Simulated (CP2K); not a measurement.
**GeClF3 (SMILES [F][Ge]([F])([F])[Cl]): MNDO**

What is the vertical electron affinity of GeClF3 at MNDO? 

Program for the calculation: CP2K 2026.2.

2 further runs of the same task are left out: 2 that didn't finish.

## 1. The system as given

GeClF3 has 5 atoms, charge 0, and is taken as a singlet. SMILES: `[F][Ge]([F])([F])[Cl]`. The shape comes from GFN2-xTB, which is rough for such elements, and wasn't checked as a minimum.

Bond lengths: Ge1–Cl2 2.047 Å, Ge1–F3 1.708 Å, Ge1–F4 1.708 Å, Ge1–F5 1.708 Å. Angles: Cl2–Ge1–F3 115.2°, Cl2–Ge1–F4 115.4°, Cl2–Ge1–F5 115.8°, F3–Ge1–F4 102.8°, F3–Ge1–F5 102.9°, F4–Ge1–F5 102.9°.

## 2. Energy and forces at MNDO

Input file molecule.inp:

```
&GLOBAL
 PROJECT_NAME molecule
 RUN_TYPE ENERGY_FORCE
 PRINT_LEVEL MEDIUM
&END

&FORCE_EVAL
 METHOD QS
 &DFT
  # Quickstep
  &QS
   METHOD MNDO
   EPS_DEFAULT 1.0E-10
   &SE
    &COULOMB
     CUTOFF [angstrom] 50
     RC_RANGE [angstrom] 0
    &END
    &EXCHANGE
     CUTOFF [angstrom] 50
     RC_RANGE [angstrom] 0
    &END
   &END
  &END
  # cluster boundary conditions
  &POISSON
   PERIODIC NONE
   POISSON_SOLVER ANALYTIC
  &END
  &SCF
   SCF_GUESS ATOMIC
   EPS_SCF 1.0E-06
   MAX_SCF 30
   &OT
    MINIMIZER DIIS
    PRECONDITIONER FULL_SINGLE_INVERSE
   &END
   &OUTER_SCF
    EPS_SCF 1.0E-06
    MAX_SCF 10
   &END
  &END
  # extra output
  &PRINT
   &MOMENTS
    PERIODIC F
    REFERENCE COM
    MAX_MOMENT 1
   &END
   &MO_CUBES
    NLUMO 1
    NHOMO -1
    WRITE_CUBE F
   &END
   &HIRSHFELD OFF
   &END
  &END
 &END
 # structure
 &SUBSYS
  &CELL
   ABC 10.3 10.7 10.8
   PERIODIC NONE
  &END
  &COORD
   UNIT bohr
   Ge    -0.0034771    -0.0043275     0.0584303
   Cl     0.0314261    -0.0315206     3.9268509
   F      2.9055484     0.0210704    -1.3397969
   F     -1.4727581     2.5316661    -1.2957285
   F     -1.4607394    -2.5168695    -1.3497558
  &END
  &TOPOLOGY
   &CENTER_COORDINATES
   &END
  &END
 &END
 &PRINT
  &FORCES ON
  &END
 &END
&END
```

On the command line:

```sh
$ OMP_NUM_THREADS=1 cp2k.psmp -i molecule.inp -o molecule.out
```

The log of the run, cut to the lines that bear on the results:

```text
CP2K| version string:                                       CP2K version 2026.2
[...]
 GLOBAL| Method name                                                        CP2K
[...]
 GLOBAL| Run type                                                   ENERGY_FORCE
[...]
                             - Atoms:                                          5
[...]
                             - Spherical basis functions:                     20
[...]
 Number of electrons:                                                         32
[...]
     1 OT DIIS     0.80E-01    0.0     0.32498555       -65.8712849780 -6.59E+01
[...]
    11 OT DIIS     0.80E-01    0.0     0.00000085       -68.9726967072 -6.54E-11
  *** SCF run converged in    11 steps ***
  Core-core repulsion energy [eV]:                           2176.17701571617863
  Core Hamiltonian energy [eV]:                             -3266.56015110132239
  Two-electron integral energy [eV]:                        -1572.91878067513289
  Electronic energy [eV]:                                   -4053.01954143888861
  Total energy [eV]:                                        -1876.84252572270975
  Atomic reference energy [eV]:                              1867.01360989677005
  Heat of formation [kcal/mol]:                              -226.66020149803811
[...]
 SE_DIPOLE| Moment [Debye]          0.01898288       0.03976051      -1.27592651
 SE_DIPOLE| Derivative [a.u.]       0.00000000       0.00000000       0.00000000
 *** WARNING in qs_scf_post_se.F:140 :: Printing of MO cube files not ***
 *** implemented for Semi-Empirical method.                           ***
 ENERGY| Total FORCE_EVAL ( QS ) energy [hartree]            -68.972696707282751
 FORCES| Atomic forces [hartree/bohr]
 FORCES|   Atom     x               y               z               |f|
 FORCES|      1 -5.37956813E-04  1.02754605E-03 -7.48669257E-02   7.48759094E-02
 FORCES|      2  5.26241092E-04 -7.69138597E-04  8.38620118E-02   8.38671898E-02
 FORCES|      3  1.89704728E-02 -1.78241993E-05 -3.29192300E-03   1.92539843E-02
 FORCES|      4 -9.51255649E-03  1.61827081E-02 -2.71484973E-03   1.89667915E-02
 FORCES|      5 -9.44620055E-03 -1.64232913E-02 -2.98831331E-03   1.91803342E-02
 FORCES| Sum    -7.77156117E-16 -9.99200722E-16 -3.33066907E-16
 FORCES| Total atomic force                                       1.30893364E-15
[...]
```

Wall time 0.42 s (1 thread of Arm Neoverse V2, shared host).

## 3. The doublet anion, same level

Input file qs.inp:

```
&GLOBAL
   PROJECT qs
   RUN_TYPE ENERGY_FORCE
   PRINT_LEVEL MEDIUM
&END GLOBAL
&FORCE_EVAL
   METHOD QUICKSTEP
   &DFT
      CHARGE -1
      MULTIPLICITY 2
      UKS T
      &QS
         METHOD MNDO
         EPS_DEFAULT 1.0E-10
         &SE
            &COULOMB
               CUTOFF [angstrom] 50
               RC_RANGE [angstrom] 0
            &END COULOMB
            &EXCHANGE
               CUTOFF [angstrom] 50
               RC_RANGE [angstrom] 0
            &END EXCHANGE
         &END SE
      &END QS
      &POISSON
         PERIODIC NONE
         POISSON_SOLVER ANALYTIC
      &END POISSON
      &SCF
         SCF_GUESS ATOMIC
         EPS_SCF 1.0E-06
         MAX_SCF 150
         ADDED_MOS 8
         &DIAGONALIZATION
            ALGORITHM STANDARD
         &END DIAGONALIZATION
         &MIXING
            METHOD DIRECT_P_MIXING
            ALPHA 0.4
         &END MIXING
      &END SCF
      &PRINT
         &MOMENTS
            PERIODIC F
            REFERENCE COM
            MAX_MOMENT 1
         &END MOMENTS
         &MO ON
            ENERGIES T
            OCCUPATION_NUMBERS T
            NDIGITS 6
            &EACH
               QS_SCF 0
            &END EACH
            ADD_LAST NUMERIC
         &END MO
         &HIRSHFELD OFF
         &END HIRSHFELD
      &END PRINT
   &END DFT
   &SUBSYS
      &CELL
         ABC 10.3 10.7 10.8
         PERIODIC NONE
      &END CELL
      &COORD
         UNIT bohr
         Ge    -0.0034771    -0.0043275     0.0584303
         Cl     0.0314261    -0.0315206     3.9268509
         F      2.9055484     0.0210704    -1.3397969
         F     -1.4727581     2.5316661    -1.2957285
         F     -1.4607394    -2.5168695    -1.3497558
      &END COORD
      &TOPOLOGY
         &CENTER_COORDINATES
         &END CENTER_COORDINATES
      &END TOPOLOGY
   &END SUBSYS
   &PRINT
      &FORCES ON
      &END FORCES
   &END PRINT
&END FORCE_EVAL
```

On the command line:

```sh
$ OMP_NUM_THREADS=1 cp2k.psmp -i qs.inp -o qs.out
```

The log of the run, cut to the lines that bear on the results:

```text
CP2K| version string:                                       CP2K version 2026.2
[...]
 GLOBAL| Method name                                                        CP2K
[...]
 GLOBAL| Run type                                                   ENERGY_FORCE
[...]
 *** WARNING in qs_environment.F:2191 :: More ADDED_MOs requested for beta ***
 *** spin than available.                                                  ***
[...]
                             - Atoms:                                          5
[...]
                             - Spherical basis functions:                     20
[...]
 Number of electrons:                                                         17
[...]
     1 P_Mix/Diag. 0.40E+00    0.0     0.42651568       -65.9491574966 -6.59E+01
[...]
    16 DIIS/Diag.  0.37E-07    0.0     0.00000013       -69.0501818093 -1.30E-11
  *** SCF run converged in    16 steps ***
  Core-core repulsion energy [eV]:                           2176.17701571617863
  Core Hamiltonian energy [eV]:                             -3316.72203410618522
  Two-electron integral energy [eV]:                        -1476.81196837505377
  Electronic energy [eV]:                                   -4055.12801829371165
  Total energy [eV]:                                        -1878.95100257753325
  Atomic reference energy [eV]:                              1867.01360989677005
  Heat of formation [kcal/mol]:                              -275.28283671351238
[...]
 SE_DIPOLE| Moment [Debye]          0.02536307      -0.00098751       1.87753839
 SE_DIPOLE| Derivative [a.u.]       0.00000000       0.00000000       0.00000000
 ENERGY| Total FORCE_EVAL ( QS ) energy [hartree]            -69.050181809287849
 FORCES| Atomic forces [hartree/bohr]
 FORCES|   Atom     x               y               z               |f|
 FORCES|      1 -5.43190339E-04  1.47148687E-04 -1.38519077E-02   1.38633349E-02
 FORCES|      2  7.28625884E-04 -7.39797434E-04  9.32144013E-02   9.32201845E-02
 FORCES|      3  3.18456644E-02  3.23630993E-04 -2.67249077E-02   4.15748935E-02
 FORCES|      4 -1.60595984E-02  2.76711171E-02 -2.59954190E-02   4.12233335E-02
 FORCES|      5 -1.59715015E-02 -2.74020993E-02 -2.66421669E-02   4.14218416E-02
 FORCES| Sum     1.66533454E-16  1.11022302E-16 -2.22044605E-16
 FORCES| Total atomic force                                       2.98936698E-16
[...]
```

Wall time 0.22 s (1 thread of Arm Neoverse V2, shared host).

## 4. Results

Level: MNDO.

| quantity | value |
| --- | --- |
| singlet GeClF3: total energy | -68.97270 Eh |
| singlet GeClF3: dipole moment | 1.28 D |
| singlet GeClF3: heat of formation at this unrelaxed shape | -226.7 kcal/mol |
| singlet GeClF3: largest force on an atom | 4.313 eV/Å |
| doublet anion: total energy | -69.05018 Eh |
| doublet anion: HOMO energy (highest over α and β) | -2.19 eV |
| doublet anion: LUMO energy (lowest over α and β) | 7.11 eV |
| doublet anion: heat of formation at this unrelaxed shape | -275.3 kcal/mol |
| doublet anion: largest force on an atom | 4.794 eV/Å |
| vertical electron affinity (to the doublet anion) | 2.108 eV |

What this shows: At fixed nuclei the extra electron is bound by 2.11 eV (49 kcal/mol). The largest force (singlet GeClF3) is 4.31 eV/Å: the shape isn't a stationary point for this species at this level. A minimal valence basis can't be trusted even for the sign of an electron affinity.
